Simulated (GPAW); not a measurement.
Runs of GPAW 26.7.0 on NiMoIrPdW. It takes space group P3m1 (No. 156, trigonal). The conventional cell has a = 2.761 Å, b = 2.761 Å, c = 11.341 Å, α = 90.00°, β = 90.00°, γ = 120.00°. Ni (site symmetry 3m) is surrounded by 3 W at 2.59 Å and 3 Pd at 2.68 Å and 6 Ni at 2.76 Å. Mo (site symmetry 3m) has 3 Ir at 2.66 Å and 1 W at 2.66 Å and 6 Mo at 2.76 Å as nearest neighbours. Pd (site symmetry 3m) has 3 Ni at 2.68 Å and 6 Pd at 2.76 Å and 3 Ir at 2.84 Å as nearest neighbours. Ir (site symmetry 3m) is surrounded by 3 Mo at 2.66 Å and 6 Ir at 2.76 Å and 3 Pd at 2.84 Å. W (site symmetry 3m) has 3 Ni at 2.59 Å and 1 Mo at 2.66 Å and 6 W at 2.76 Å as nearest neighbours. The cell was built by a generator and needn't be a form met in nature.

```csv
task,level,potentials or basis,cell,k mesh,ranks,eigensolver,band path,band points,optimizer,mesh quality,gap on the mesh (eV),pressure (GPa),moment (μB),largest force (eV/Å)
single point,vdW-DF,"GPAW PAW data sets (gpaw-data 1.2.1), pw",as given,6 × 6 × 2,-,-,-,-,-,coarse,none,-,0.54,0.43
band structure,TPSS,"GPAW PAW data sets (gpaw-data 1.2.1), pw",as given,8 × 8 × 2,8,davidson,"GMKGALHA,LM,KH",80,-,not flagged,-,-5.5,0.00,0.38
relaxation of cell and atoms,LDA,"the program's PAW data sets (release 1.2.1) made for this functional, pw",relaxed,8 × 8 × 2,8,-,-,-,BFGS,not flagged,none,-0.1,0.00,0.02
single point,optB88-vdW,"GPAW PAW data sets (gpaw-data 1.2.1), pw",as given,6 × 6 × 2,-,-,-,-,-,coarse,none,-,0.44,(b)
band structure,SCAN,"GPAW PAW data sets (gpaw-data 1.2.1), pw",as given,8 × 8 × 2,8,-,"GMKGALHA,LM,KH",80,-,not flagged,-,-8.9,(a),0.19
single point,PBE+D4,"GPAW PAW data sets (gpaw-data 1.2.1), pw",as given,6 × 6 × 2,-,-,-,-,-,coarse,none,-5.5,(c),0.20
```

Alike in all rows: spin collinear, ferromagnetic start; cutoff (eV) 600; smearing fermi-dirac 0.05 eV.

Q: Estimate the missing entries.

A: (a) 0.22; (b) 0.27; (c) 0.66.

Caveats: some runs use coarse meshes; the stock nickel data set gives pressures a few GPa off other programs; the PAW data sets were made with another functional, which shifts forces and pressure a little (some runs); spin-orbit coupling is left out, which moves the levels of the heavy elements (some runs); each step starts from the last one's moments, so a moment once lost doesn't come back (some runs); the real-space grid changes only in steps as the cell moves (some runs); pairwise dispersion overbinds metals, which lowers pressure and volume (some runs).

A k mesh can miss the band edges, and the runs leave out spin-orbit coupling on Ir, Mo, Pd, W.

A gap of «none» marks a metal or a gap under the smearing width.

Wall time of the runs with 5 atoms in the input: TPSS band structure, 3.1 min on 8 MPI ranks; PBE+D4 single point, 3.1 min on one thread; SCAN band structure, 3.3 min on 8 MPI ranks; optB88-vdW single point, 3.8 min on one thread; vdW-DF single point, 4 min on one thread; LDA cell relaxation, 4.7 min on 8 MPI ranks. They ran on various AMD EPYC and Intel Xeon processors. The times give a sense of scale, and aren't a controlled comparison. The hosts were shared with other jobs.
